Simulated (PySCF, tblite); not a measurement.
**C₄H₁₁AsS: geometry, infrared bands and NMR shifts**

Wanted: the infrared bands and NMR shifts of C₄H₁₁AsS (`CC(C)([AsH2])CS`), by calculation.

The runs use tblite 0.8.0 and PySCF 2.14.0, with density-fitted response routines of our own; the level of theory stands in each step. All values are computed, except where a source is named. Atoms are numbered from 0 throughout.

## 1. The starting structure

17 atoms, charge 0, multiplicity 1; geometry from: force field or distance geometry start.

Bonds of the start (Å): C0–C1 1.50, C1–C2 1.50, C1–As3 1.99, C1–C4 1.50, C4–S5 1.82, C0–H6 1.09, C0–H7 1.13, C0–H8 1.10, C2–H9 1.12, C2–H10 1.09, C2–H11 1.11, As3–H12 1.58, As3–H13 1.57, C4–H14 1.11, C4–H15 1.11, S5–H16 1.40.

## 2. Relaxing the molecule with GFN2-xTB

The job: settings as JSON, then the geometry in Å.

```
{"job": {"kind": "relax", "xc": "GFN2-xTB", "basis": "xTB"}, "charge": 0, "multiplicity": 1}
C     -0.738400    -0.107300     1.259900
C      0.110000    -0.151000     0.024400
C      0.749000    -1.482500    -0.255100
As     1.549500     1.213600     0.145400
C     -0.725800     0.256600    -1.153400
S     -1.271200     1.945100    -0.766400
H     -0.489900    -0.856000     2.014300
H     -0.610400     0.935600     1.684900
H     -1.797500    -0.216600     1.001100
H      0.510400    -1.725200    -1.326200
H      0.438700    -2.261200     0.448300
H      1.853600    -1.399900    -0.194500
H      2.009000     1.316000     1.653000
H      2.695700     0.702000    -0.791900
H     -0.064700     0.271100    -2.039500
H     -1.582400    -0.443500    -1.239900
H     -2.642400     2.015400    -0.474300
```

Launch:

```sh
OMP_NUM_THREADS=1 python probes_run.py task.json out
```

One launch serves the whole session: the jobs run in the order shown.

The program printed:

```text
step      E/eV     max force
  0    -536.46950    2.902
  1    -536.78204    2.206
  2    -537.15545    1.177
  3    -537.31556    0.949
  4    -537.48496    1.089
  5    -537.55690    1.023
  6    -537.62704    0.555
  7    -537.65837    0.459
  8    -537.69357    0.424
  9    -537.71401    0.357
 10    -537.73169    0.343
 11    -537.74570    0.483
 12    -537.76304    0.561
 13    -537.78211    0.496
 14    -537.80033    0.330
 15    -537.81354    0.292
 16    -537.82133    0.202
 17    -537.82777    0.259
 18    -537.83551    0.236
 19    -537.84433    0.290
 20    -537.85411    0.282
 21    -537.86448    0.257
 22    -537.87527    0.240
 23    -537.88595    0.238
 24    -537.89600    0.232
 25    -537.90466    0.187
 26    -537.91203    0.182
 27    -537.91875    0.190
 28    -537.92566    0.211
 29    -537.93338    0.210
 30    -537.94103    0.235
 31    -537.94519    0.369
 32    -537.95412    0.236
 33    -537.96014    0.180
 34    -537.96489    0.160
 35    -537.96966    0.183
 36    -537.97702    0.228
 37    -537.98540    0.216
 38    -537.99264    0.193
 39    -537.99695    0.166
 40    -537.99967    0.173
 41    -538.00345    0.162
 42    -538.01100    0.204
 43    -538.01670    0.188
 44    -538.02201    0.193
 45    -538.02754    0.263
 46    -538.03474    0.250
 47    -538.04191    0.210
 48    -538.04527    0.231
 49    -538.05206    0.226
 50    -538.05658    0.206
 51    -538.06420    0.137
 52    -538.06785    0.153
 53    -538.07181    0.152
 54    -538.07452    0.131
 55    -538.07785    0.159
 56    -538.08148    0.165
 57    -538.08525    0.156
 58    -538.08836    0.144
 59    -538.09102    0.144
 60    -538.09290    0.167
 61    -538.09528    0.177
 62    -538.09727    0.122
 63    -538.09996    0.098
 64    -538.10078    0.093
 65    -538.10235    0.081
 66    -538.10329    0.097
 67    -538.10445    0.108
 68    -538.10546    0.097
 69    -538.10636    0.090
 70    -538.10722    0.069
 71    -538.10801    0.107
 72    -538.10870    0.082
 73    -538.10907    0.031
 74    -538.10926    0.029
 75    -538.10942    0.040
 76    -538.10974    0.055
 77    -538.11008    0.049
 78    -538.11045    0.050
 79    -538.11080    0.042
 80    -538.11119    0.052
 81    -538.11158    0.054
 82    -538.11191    0.035
 83    -538.11216    0.036
 84    -538.11238    0.041
 85    -538.11266    0.040
 86    -538.11305    0.040
 87    -538.11355    0.041
 88    -538.11410    0.066
 89    -538.11472    0.076
 90    -538.11546    0.068
 91    -538.11644    0.073
 92    -538.11772    0.080
 93    -538.11923    0.069
 94    -538.12070    0.091
 95    -538.12156    0.104
 96    -538.12122    0.120
 97    -538.12255    0.037
 98    -538.12269    0.027
 99    -538.12285    0.022
100    -538.12290    0.018
101    -538.12299    0.014
102    -538.12303    0.014
103    -538.12306    0.014
104    -538.12308    0.012
105    -538.12311    0.012
106    -538.12314    0.010
```

Along the way: (not every step is listed)

```csv
step,energy from step 0 (eV),largest force (eV/Å)
0,0.0000,2.9018
1,-0.3125,2.2061
2,-0.6859,1.1768
3,-0.8461,0.9490
4,-1.0155,1.0893
5,-1.0874,1.0228
6,-1.1575,0.5553
7,-1.1889,0.4585
8,-1.2241,0.4237
17,-1.3583,0.2593
26,-1.4425,0.1823
35,-1.5002,0.1827
44,-1.5525,0.1925
53,-1.6023,0.1524
62,-1.6278,0.1221
71,-1.6385,0.1074
80,-1.6417,0.0520
89,-1.6452,0.0760
98,-1.6532,0.0274
101,-1.6535,0.0142
102,-1.6535,0.0139
103,-1.6536,0.0145
104,-1.6536,0.0119
105,-1.6536,0.0120
106,-1.6536,0.0097
```

Distances of close pairs at the start and the end, largest changes first:

```csv
bond,before (Å),after (Å),change (Å)
S5–H16,1.404,1.332,-0.072
As3–H12,1.579,1.509,-0.070
As3–H13,1.567,1.501,-0.066
C0–H7,1.133,1.092,-0.041
C1–As3,1.987,2.025,+0.038
C2–H9,1.124,1.091,-0.033
C0–C1,1.499,1.527,+0.028
C1–C4,1.501,1.526,+0.025
```

The next job starts from the end point, and lists it.

## 3. Infrared spectrum with GFN2-xTB

The job: settings as JSON, then the geometry in Å.

```
{"job": {"kind": "ir", "xc": "GFN2-xTB", "basis": "xTB"}, "charge": 0, "multiplicity": 1}
C     -0.778727    -0.115938     1.331672
C      0.089042    -0.054567     0.076728
C      0.740398    -1.415167    -0.156232
As     1.462827     1.412100     0.328952
C     -0.753502     0.284401    -1.149329
S     -1.234788     2.040118    -1.247434
H     -0.161893    -0.373027     2.194252
H     -1.245537     0.850660     1.532774
H     -1.563608    -0.867546     1.234303
H      1.418338    -1.379586    -1.009932
H     -0.015986    -2.177297    -0.350463
H      1.310203    -1.715326     0.722629
H      2.488445     0.483629     0.932633
H      2.084557     1.183895    -1.017564
H     -0.171264     0.124325    -2.059606
H     -1.661873    -0.319643    -1.205931
H     -2.013630     2.050997    -0.167361
```

The program printed:

```text
mode    cm-1     km/mol
  1      73.1      1.44
  2     141.6      7.75
  3     166.2      0.19
  4     216.3      0.45
  5     229.9     24.20
  6     251.8      8.67
  7     258.8      8.43
  8     273.0      2.37
  9     293.3      1.86
 10     359.8      0.90
 11     424.7      0.75
 12     517.6     12.62
 13     712.2      7.33
 14     728.0     57.23
 15     742.8     30.71
 16     782.8      4.33
 17     883.1      7.44
 18     925.1      1.73
 19     961.4      0.36
 20     979.2      3.47
 21    1011.5    132.11
 22    1018.8     11.21
 23    1105.3     11.46
 24    1164.4      2.57
 25    1204.2     11.50
 26    1227.5      6.42
 27    1266.2      6.19
 28    1402.4      9.29
 29    1416.8      6.40
 30    1446.5      1.41
 31    1483.5      0.35
 32    1490.0      2.02
 33    1497.0      3.77
 34    1498.3      6.15
 35    1880.8    904.42
 36    1937.2    588.36
 37    2422.9    113.41
 38    2947.6     27.32
 39    2969.3     11.90
 40    2971.4     40.20
 41    2981.7     11.48
 42    2985.7    103.20
 43    2991.2     14.28
 44    2993.6     46.01
 45    3006.2     27.65
```

The strongest bands and the atoms that carry them (share of the mass-weighted mode):

```csv
cm⁻¹,km/mol,atoms
728,57.2,H13 69 %
1012,132.1,"H13 44 %, H12 44 %"
1881,904.4,H12 98 %
1937,588.4,H13 98 %
2423,113.4,H16 97 %
2971,40.2,H7 75 %
2986,103.2,"H8 32 %, H6 27 %, H10 26 %"
2994,46.0,"H9 37 %, H6 32 %, H8 19 %"
```

## 4. NMR shieldings: PBE0/pcSseg-1

Same as in step 3 but for these lines:

```diff
@@ -1,2 +1,2 @@
-{"job": {"kind": "ir", "xc": "GFN2-xTB", "basis": "xTB"}, "charge": 0, "multiplicity": 1}
+{"job": {"kind": "nmr", "xc": "PBE0", "basis": "pcSseg-1"}, "charge": 0, "multiplicity": 1}
 C     -0.778727    -0.115938     1.331672
```

Level: GIAO PBE0/pcSseg-1 NMR shielding, non-relativistic, gas phase.

The program printed:

```text
coarse grid: 61560 points
cycle   1  E = -2792.1712357928  dE = -4.185e-01  |g| = 7.426e-01  |ddm| = 3.684e+00
cycle   2  E = -2792.1717922289  dE = -5.564e-04  |g| = 5.817e-01  |ddm| = 7.648e-01
cycle   3  E = -2792.2142791538  dE = -4.249e-02  |g| = 1.305e-01  |ddm| = 5.071e-01
cycle   4  E = -2792.2177842155  dE = -3.505e-03  |g| = 5.245e-02  |ddm| = 1.981e-01
cycle   5  E = -2792.2184838786  dE = -6.997e-04  |g| = 7.418e-03  |ddm| = 5.962e-02
cycle   6  E = -2792.2184970692  dE = -1.319e-05  |g| = 1.792e-03  |ddm| = 1.001e-02
cycle   7  E = -2792.2184978472  dE = -7.780e-07  |g| = 5.740e-04  |ddm| = 2.792e-03
final grid: 128744 points
cycle   8  E = -2792.2184847195  dE = -1.793e-07  |g| = 7.666e-04  |ddm| = 4.241e-03
cycle   9  E = -2792.2184845812  dE =  1.383e-07  |g| = 1.057e-03  |ddm| = 2.174e-03
cycle  10  E = -2792.2184848831  dE = -3.019e-07  |g| = 1.082e-04  |ddm| = 1.226e-03
cycle  11  E = -2792.2184848860  dE = -2.816e-09  |g| = 2.089e-05  |ddm| = 1.323e-04
cycle  12  E = -2792.2184848861  dE = -1.000e-10  |g| = 7.853e-06  |ddm| = 3.179e-05
converged SCF energy = -2792.2184848861

GIAO shielding tensors (ppm)
atom      isotropic    diamagn.    paramagn.     s11        s22        s33       span
  0 C      160.003     247.255     -87.252    138.346    155.317    186.345     48.000
  1 C      141.359     244.551    -103.192    112.030    151.299    160.747     48.716
  2 C      148.417     246.451     -98.034    129.879    133.352    182.019     52.139
  3 As    1569.319    2874.882   -1305.564   1357.017   1436.761   1914.178    557.161
  4 C      141.298     248.206    -106.908    119.632    134.305    169.957     50.325
  5 S      588.115    1055.457    -467.342    435.131    558.214    771.000    335.869
  6 H       30.434      30.848      -0.414     25.863     28.729     36.711     10.849
  7 H       29.930      31.236      -1.306     25.462     29.331     34.998      9.536
  8 H       31.097      30.938       0.159     27.356     27.449     38.485     11.129
  9 H       29.991      31.188      -1.197     25.497     28.429     36.047     10.550
 10 H       30.440      30.734      -0.294     26.300     27.360     37.660     11.361
 11 H       29.841      31.075      -1.235     25.498     27.648     36.376     10.878
 12 H       28.720      30.585      -1.865     21.854     25.109     39.197     17.344
 13 H       28.726      30.404      -1.678     22.096     25.382     38.698     16.602
 14 H       29.413      31.341      -1.929     24.181     29.004     35.052     10.871
 15 H       29.041      31.091      -2.050     22.786     29.037     35.299     12.513
 16 H       29.568      30.474      -0.906     22.067     28.796     37.841     15.774
```

It took 34 s on 1 thread of Arm Neoverse V2, shared host; peak memory 0.78 GiB.

Shifts follow as δ = σ(reference) − σ, with reference shieldings (ppm) from runs at the same level and on the same kind of geometry: 1H TMS 31.72, 13C TMS 186.9, 33S CS2 504, 75As AsH3 1989. The references are single molecules in the gas phase. Shifts against hydride references such as AlH4− lie on their own scale. Atoms listed in one row are averaged.

```csv
atoms,environment,σ (ppm),δ (ppm)
C4,sp3 CH2 bonded to S,141.3,45.6
C1,fully substituted sp3 carbon bonded to As,141.4,45.6
"C0, C2",methyl carbon,154.2,32.7
"H12, H13",hydrogen on an arsenic bonded to C,28.72,2.99
"H14, H15",hydrogen on an sp3 CH2 bonded to S,29.23,2.49
H16,hydrogen on a thiol sulfur,29.57,2.15
"H6, H7, H8, H9, H10, H11",hydrogen on a methyl carbon,30.29,1.43
As3,"arsenic bonded to C, 2 H",1569,419
S5,thiol sulfur,588,-84
```

The run also stored atomic charges by several schemes (e):

```csv
atoms,Mulliken,IAO,Hirshfeld,ESP fit
"C0, C2",-0.13,-0.41,-0.13,-0.59
C1,-0.70,-0.10,-0.02,0.53
As3,0.10,0.20,0.11,-0.25
C4,-0.23,-0.33,-0.07,-0.41
S5,-0.10,-0.05,-0.04,-0.28
```

Mayer bond orders: C0–C1 0.99, C1–C2 1.00, C1–As3 0.93, C1–C4 0.96, C4–S5 1.04.

## 5. Results

| quantity | value |
| --- | --- |
| strongest single infrared mode (GFN2-xTB) | 1881 cm⁻¹, 904 km/mol |
| zero-point energy (GFN2-xTB) | 83.3 kcal/mol |
| 13C shifts against TMS (PBE0/pcSseg-1, means over atoms taken as alike) | 45.6, 45.6, 32.7 ppm |
| 1H shifts against TMS (PBE0/pcSseg-1, means over atoms taken as alike) | 2.99, 2.49, 2.15, 1.43 ppm |
| 75As shifts against AsH3 (PBE0/pcSseg-1) | 419 ppm |
| 33S shifts against CS2 (PBE0/pcSseg-1) | -84 ppm |

What this shows: Relaxing lowered the energy by 1.654 eV in 106 steps; the close pair that moved most is S5–H16, from 1.404 to 1.332 Å. No mode is imaginary among the 45: a minimum at this level. The strongest single mode, at 1881 cm⁻¹, moves mainly H12. Unscaled tight-binding wavenumbers are off by several per cent, some by more. Its intensities can rank the bands wrongly. At PBE0/pcSseg-1: The widest tensor belongs to As3: span 557 ppm, with a paramagnetic part of -1306 ppm. Spin-orbit coupling is left out, which matters for shieldings and couplings at and beside the heavy atoms.
